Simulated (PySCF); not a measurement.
# C5H7ClO: a tour of settings

Aim: see how C5H7ClO (`CC(C)(Cl)C=C=O`) answers to the choice of functional, basis, grid and SCF options.

Computed with PySCF 2.14.0, with density-fitted response routines of our own, on a single molecule in the gas phase. Atoms are numbered from 0 throughout.

**1. Starting geometry**

14 atoms, charge 0, multiplicity 1; geometry from: GFN2-xTB.

Bonds of the start (Å): C0–C1 1.52, C1–C2 1.52, C1–Cl3 1.83, C1–C4 1.50, C4–C5 1.30, C5–O6 1.16, C0–H7 1.09, C0–H8 1.09, C0–H9 1.09, C2–H10 1.09, C2–H11 1.09, C2–H12 1.09, C4–H13 1.08.

**2. Shielding tensors: PBE0/pcSseg-1**

The job: settings as JSON, then the geometry in Å.

```
{"job": {"kind": "nmr", "xc": "PBE0", "basis": "pcSseg-1"}, "charge": 0, "multiplicity": 1}
C     -0.030922    -1.210260     0.675965
C     -0.240903     0.230225     0.235406
C     -1.407062     0.366473    -0.730479
Cl    -0.678565     1.191994     1.735564
C      1.002928     0.832659    -0.340185
C      2.200988     0.379522    -0.143328
O      3.275401    -0.041726    -0.014883
H      0.231479    -1.821049    -0.186238
H      0.770730    -1.276598     1.408233
H     -0.941172    -1.604493     1.121621
H     -2.312822    -0.036753    -0.284711
H     -1.579590     1.409887    -0.981449
H     -1.188265    -0.183639    -1.643637
H      0.897095     1.763285    -0.874045
```

With the program's defaults for keys left out, this is: GIAO PBE0/pcSseg-1 NMR shielding, non-relativistic, gas phase.

Run with:

```bash
$ OMP_NUM_THREADS=1 python probes_run.py task.json out
```

The driver reads the jobs from task.json and runs them one after another.

Log:

```text
coarse grid: 12480 points
cycle   1  E = -729.4699440024  dE =  9.683e-01  |g| = 7.054e-01  |ddm| = 3.389e+00
cycle   2  E = -729.2299831315  dE =  2.400e-01  |g| = 1.357e+00  |ddm| = 1.438e+00
cycle   3  E = -729.5613733593  dE = -3.314e-01  |g| = 2.474e-01  |ddm| = 1.006e+00
cycle   4  E = -729.5751598370  dE = -1.379e-02  |g| = 5.218e-02  |ddm| = 2.183e-01
cycle   5  E = -729.5756714608  dE = -5.116e-04  |g| = 2.279e-02  |ddm| = 5.983e-02
cycle   6  E = -729.5757889497  dE = -1.175e-04  |g| = 4.996e-03  |ddm| = 2.161e-02
cycle   7  E = -729.5757943687  dE = -5.419e-06  |g| = 1.759e-03  |ddm| = 5.938e-03
final grid: 116600 points
cycle   8  E = -729.6282989408  dE = -1.763e-05  |g| = 1.353e-02  |ddm| = 3.018e-02
cycle   9  E = -729.6281800224  dE =  1.189e-04  |g| = 2.823e-02  |ddm| = 2.595e-02
cycle  10  E = -729.6283326243  dE = -1.526e-04  |g| = 2.501e-03  |ddm| = 1.922e-02
cycle  11  E = -729.6283339600  dE = -1.336e-06  |g| = 3.309e-04  |ddm| = 1.993e-03
cycle  12  E = -729.6283339809  dE = -2.084e-08  |g| = 1.065e-04  |ddm| = 3.178e-04
cycle  13  E = -729.6283339834  dE = -2.530e-09  |g| = 3.761e-05  |ddm| = 1.263e-04
cycle  14  E = -729.6283339838  dE = -3.381e-10  |g| = 9.683e-06  |ddm| = 4.281e-05
converged SCF energy = -729.6283339838

GIAO shielding tensors (ppm)
atom      isotropic    diamagn.    paramagn.     s11        s22        s33       span
  0 C      151.945     247.450     -95.504    129.742    142.617    183.478     53.737
  1 C      113.128     241.423    -128.295     81.265     96.318    161.801     80.536
  2 C      147.794     247.004     -99.211    125.963    135.715    181.704     55.741
  3 Cl     593.189    1147.400    -554.211    319.117    433.579   1026.871    707.754
  4 C      149.715     256.899    -107.184    117.708    148.399    183.038     65.329
  5 C      -17.189     260.087    -277.276    -97.102    -47.775     93.311    190.413
  6 O      -69.394     401.301    -470.695   -234.580   -123.982    150.381    384.960
  7 H       30.184      30.749      -0.565     26.594     27.286     36.671     10.078
  8 H       29.652      30.625      -0.973     26.529     27.775     34.653      8.125
  9 H       29.782      29.869      -0.087     26.299     27.885     35.161      8.862
 10 H       29.900      29.837       0.063     26.432     27.823     35.445      9.013
 11 H       29.776      29.717       0.059     26.504     27.860     34.963      8.459
 12 H       30.171      29.932       0.238     26.341     27.472     36.699     10.358
 13 H       28.103      29.862      -1.760     24.254     26.391     33.663      9.409
```

Run time: 22 s. Hardware: 1 thread of Arm Neoverse V2, shared host; peak memory 0.73 GiB.

Shifts follow as δ = σ(reference) − σ, with reference shieldings (ppm) from runs at the same level and on the same kind of geometry: 1H TMS 31.72, 13C TMS 186.9, 17O H2O 336.1, 35Cl HCl 950. The references are single molecules in the gas phase, so shifts against H2O, NH3, PH3, H3PO4 or CFCl3 are not on the usual liquid scales and can be off by tens of ppm. Atoms listed in one row are averaged.

```
                    atoms                                        environment  σ (ppm)  δ (ppm)  δ scaled to CDCl3
                       C5                         central carbon of a ketene    -17.2    204.1              197.3
                       C1  allylic fully substituted sp3 carbon bonded to Cl    113.1     73.8               70.1
                       C4                        terminal carbon of a ketene    149.7     37.2               34.4
                   C0, C2                                      methyl carbon    149.9     37.1               34.3
                      H13          hydrogen on a terminal carbon of a ketene    28.10     3.61               3.51
H7, H8, H9, H10, H11, H12                        hydrogen on a methyl carbon    29.91     1.81               1.81
                      Cl3                               chlorine bonded to C      593      357                  –
                       O6                                    carbonyl oxygen    -69.4    405.5                  –
```

The scaled column applies a straight-line fit of computed shieldings to shifts measured in CDCl3, with any fitted terms for Cl, Br or S neighbours (root-mean-square error 0.16 ppm for H, 1.9 ppm for C).

Charges from the same density, by scheme (e):

```
 atoms  Mulliken    IAO  Hirshfeld  ESP fit
C0, C2     -0.13  -0.42      -0.12    -0.66
    C1     -0.56   0.10       0.07     0.45
   Cl3     -0.09  -0.16      -0.09    -0.19
    C4     -0.17  -0.39      -0.13    -0.87
    C5      0.39   0.45       0.21     0.68
    O6     -0.26  -0.28      -0.14    -0.33
```

Mayer bond orders: C0–C1 1.01, C1–C2 0.99, C1–Cl3 1.02, C1–C4 0.95, C4–C5 1.70, C5–O6 2.15.

The fields below are evaluated on a grid from the run's orbitals.

Frontier orbitals at PBE0/pcSseg-1, with the share of their density that lies nearest to each atom:

```
orbital  energy (eV)                     lies on
   HOMO        -7.09   C4 39 %; O6 21 %; C5 15 %
   LUMO        -1.35  C5 46 %; O6 26 %; H13 10 %
```

ELF in a plane through or near 9 of the atoms.

Values, 10 rows by 14 columns:
```
0.00 0.00 0.00 0.00 0.00 0.00 0.00 0.00 0.00 0.00 0.00 0.00 0.00 0.00
0.00 0.00 0.00 0.00 0.00 0.00 0.01 0.00 0.00 0.00 0.00 0.00 0.00 0.00
0.00 0.00 0.00 0.00 0.00 0.53 0.98 0.42 0.02 0.53 0.03 0.00 0.00 0.00
0.00 0.00 0.15 0.26 0.26 0.47 0.98 0.34 0.68 1.00 0.77 0.00 0.00 0.00
0.00 0.05 0.76 0.74 0.36 0.86 0.43 0.61 0.65 0.50 0.37 0.03 0.00 0.00
0.00 0.02 0.63 0.78 0.61 0.11 0.40 0.62 0.61 0.97 1.00 0.38 0.00 0.00
0.00 0.00 0.05 0.17 0.01 0.60 0.47 0.17 0.27 0.13 0.78 0.01 0.00 0.00
0.00 0.00 0.00 0.00 0.07 0.91 0.63 0.86 1.00 0.25 0.00 0.00 0.00 0.00
0.00 0.00 0.00 0.00 0.00 0.02 0.03 0.20 0.61 0.01 0.00 0.00 0.00 0.00
0.00 0.00 0.00 0.00 0.00 0.00 0.00 0.00 0.00 0.00 0.00 0.00 0.00 0.00
```
The map spans 11.7 Å across and 9.3 Å up, centred on the molecule. Atoms in the plane (x, y in Å): C0 (-0.1, -1.4), C2 (1.5, 0.5), C4 (-0.9, 1.0), C5 (-2.1, 0.7), O6 (-3.2, 0.4), H9 (0.7, -2.1), H10 (2.3, -0.2), H11 (1.8, 1.5), H13 (-0.7, 2.1).

log10 of the density (e/Å³) in the same plane.

Ten even steps from '0' (-4.0) to '9' (1.2):
```
0000000000000000000000000000
0000000000000000000000000000
0000000001122210000000000000
0000000012344332222110000000
0000011223455543333321000000
0001233445677654556542100000
0012445556677765677653200000
0024567777898766788654210000
0135688899888777788754310000
0135689888777778888765320000
0024677766567787777865320000
0023455555567877666654310000
0002344444678987655543200000
0000012235677887754321000000
0000000134567777754210000000
0000000023445556543100000000
0000000012233444432000000000
0000000000122222210000000000
0000000000000000000000000000
0000000000000000000000000000
```
The map spans 11.7 Å across and 9.3 Å up, centred on the molecule. Atoms in the plane (x, y in Å): C0 (-0.1, -1.4), C2 (1.5, 0.5), C4 (-0.9, 1.0), C5 (-2.1, 0.7), O6 (-3.2, 0.4), H9 (0.7, -2.1), H10 (2.3, -0.2), H11 (1.8, 1.5), H13 (-0.7, 2.1).

On the surface of density 0.002 e/bohr³ the electrostatic potential runs from -0.82 V near Cl3 to 1.30 V near H13.

**3. Excited states and response: PBE0/def2-SVPD**

The job, as its differences from that of step 2:

```diff
@@ -1,2 +1,2 @@
-{"job": {"kind": "nmr", "xc": "PBE0", "basis": "pcSseg-1"}, "charge": 0, "multiplicity": 1}
+{"job": {"kind": "uv", "xc": "PBE0", "basis": "def2-SVPD", "nstates": 6, "ntriplets": 2}, "charge": 0, "multiplicity": 1}
 C     -0.030922    -1.210260     0.675965
```

Method: TDDFT PBE0/def2-SVPD, vertical, gas phase, core orbitals frozen in the response.

Log:

```text
coarse grid: 12480 points
cycle   1  E = -729.1661947758  dE =  9.099e-01  |g| = 6.760e-01  |ddm| = 7.029e+00
cycle   2  E = -728.9386255064  dE =  2.276e-01  |g| = 1.304e+00  |ddm| = 2.266e+00
cycle   3  E = -729.2535209643  dE = -3.149e-01  |g| = 2.340e-01  |ddm| = 1.353e+00
cycle   4  E = -729.2662457486  dE = -1.272e-02  |g| = 4.855e-02  |ddm| = 3.874e-01
cycle   5  E = -729.2667068132  dE = -4.611e-04  |g| = 2.267e-02  |ddm| = 1.358e-01
cycle   6  E = -729.2668301746  dE = -1.234e-04  |g| = 4.438e-03  |ddm| = 5.560e-02
cycle   7  E = -729.2668346076  dE = -4.433e-06  |g| = 1.518e-03  |ddm| = 1.259e-02
final grid: 116600 points
cycle   8  E = -729.3585414990  dE = -1.871e-05  |g| = 1.240e-02  |ddm| = 1.796e-01
cycle   9  E = -729.3584338018  dE =  1.077e-04  |g| = 2.623e-02  |ddm| = 4.455e-02
cycle  10  E = -729.3585721376  dE = -1.383e-04  |g| = 2.145e-03  |ddm| = 2.841e-02
cycle  11  E = -729.3585732176  dE = -1.080e-06  |g| = 2.172e-04  |ddm| = 4.033e-03
cycle  12  E = -729.3585732268  dE = -9.191e-09  |g| = 9.245e-05  |ddm| = 7.070e-04
cycle  13  E = -729.3585732287  dE = -1.945e-09  |g| = 3.426e-05  |ddm| = 2.701e-04
cycle  14  E = -729.3585732290  dE = -3.020e-10  |g| = 8.789e-06  |ddm| = 1.016e-04
converged SCF energy = -729.3585732290

Static polarisability (au): isotropic 77.664, principal 66.052 71.622 95.316

Singlet excitations
state   eV       nm        f      main configurations
  1   3.6643    338.4   0.00049   H->L 0.98
  2   5.9924    206.9   0.00050   H-1->L 0.98
  3   6.0927    203.5   0.03592   H->L+1 0.52, H-2->L 0.45
  4   6.2072    199.7   0.07113   H-2->L 0.51, H->L+1 0.36
  5   6.4228    193.0   0.03250   H->L+2 0.90
  6   6.9539    178.3   0.00129   H-1->L+1 0.95

Triplet excitations (Tamm-Dancoff, eV): 3.2714 4.9582
```

Run time: 33 s. Hardware: 1 thread of Arm Neoverse V2, shared host; peak memory 0.84 GiB.

Frontier orbitals and where they lie:

```
orbital      eV                       atoms
 HOMO−3  -10.50  Cl3 19 %, C0 17 %, C1 14 %
 HOMO−2   -8.69   Cl3 72 %, C1 10 %, C4 5 %
 HOMO−1   -8.48    Cl3 79 %, C1 7 %, C2 5 %
   HOMO   -7.14   C4 37 %, O6 20 %, C5 20 %
   LUMO   -1.41   C5 38 %, O6 31 %, C4 13 %
 LUMO+1    0.07  Cl3 40 %, C1 23 %, C5 12 %
 LUMO+2    0.45   C5 20 %, C2 11 %, C0 10 %
```

With each of the 6 states as a Gaussian band of 0.4 eV half-width at 1/e, the curve within the window shown has maxima at 199 nm (ε 5,200) L/(mol cm). Beyond the last state computed it falls off for lack of states. The curve at chosen wavelengths:

nm, ε (L/mol/cm) and a bar:
```
      171         51 
      180        567 ###
      190       3205 ##################
      199       5221 ##############################
      208       3665 #####################
      218       1122 ######
      227        222 #
      236         29 
      246          2 
      255          0 
      264          0 
      274          0 
      283          1 
      292          2 
      301          5 
      311         10 
      320         15 
      329         19 
      339         20 
      348         19 
      357         16 
      367         12 
      376          9 
      385          6 
      395          4 
      404          2
```

Leading natural transition orbitals of singlet state 4: the hole lies on Cl3 80 %; C4 7 %; the particle on C5 23 %; Cl3 22 %; C1 16 %.

Leading natural transition orbitals of singlet state 1: the hole lies on C4 42 %; O6 24 %; C5 16 %; the particle on C5 49 %; O6 27 %; H13 9 %.

Further results of this job:

```
           property  computed
  dipole moment (D)      2.31
polarisability (Å³)     11.51
 HOMO–LUMO gap (eV)      5.73
      −ε(HOMO) (eV)      7.14
```

(Part 1 of 2 ends here.)
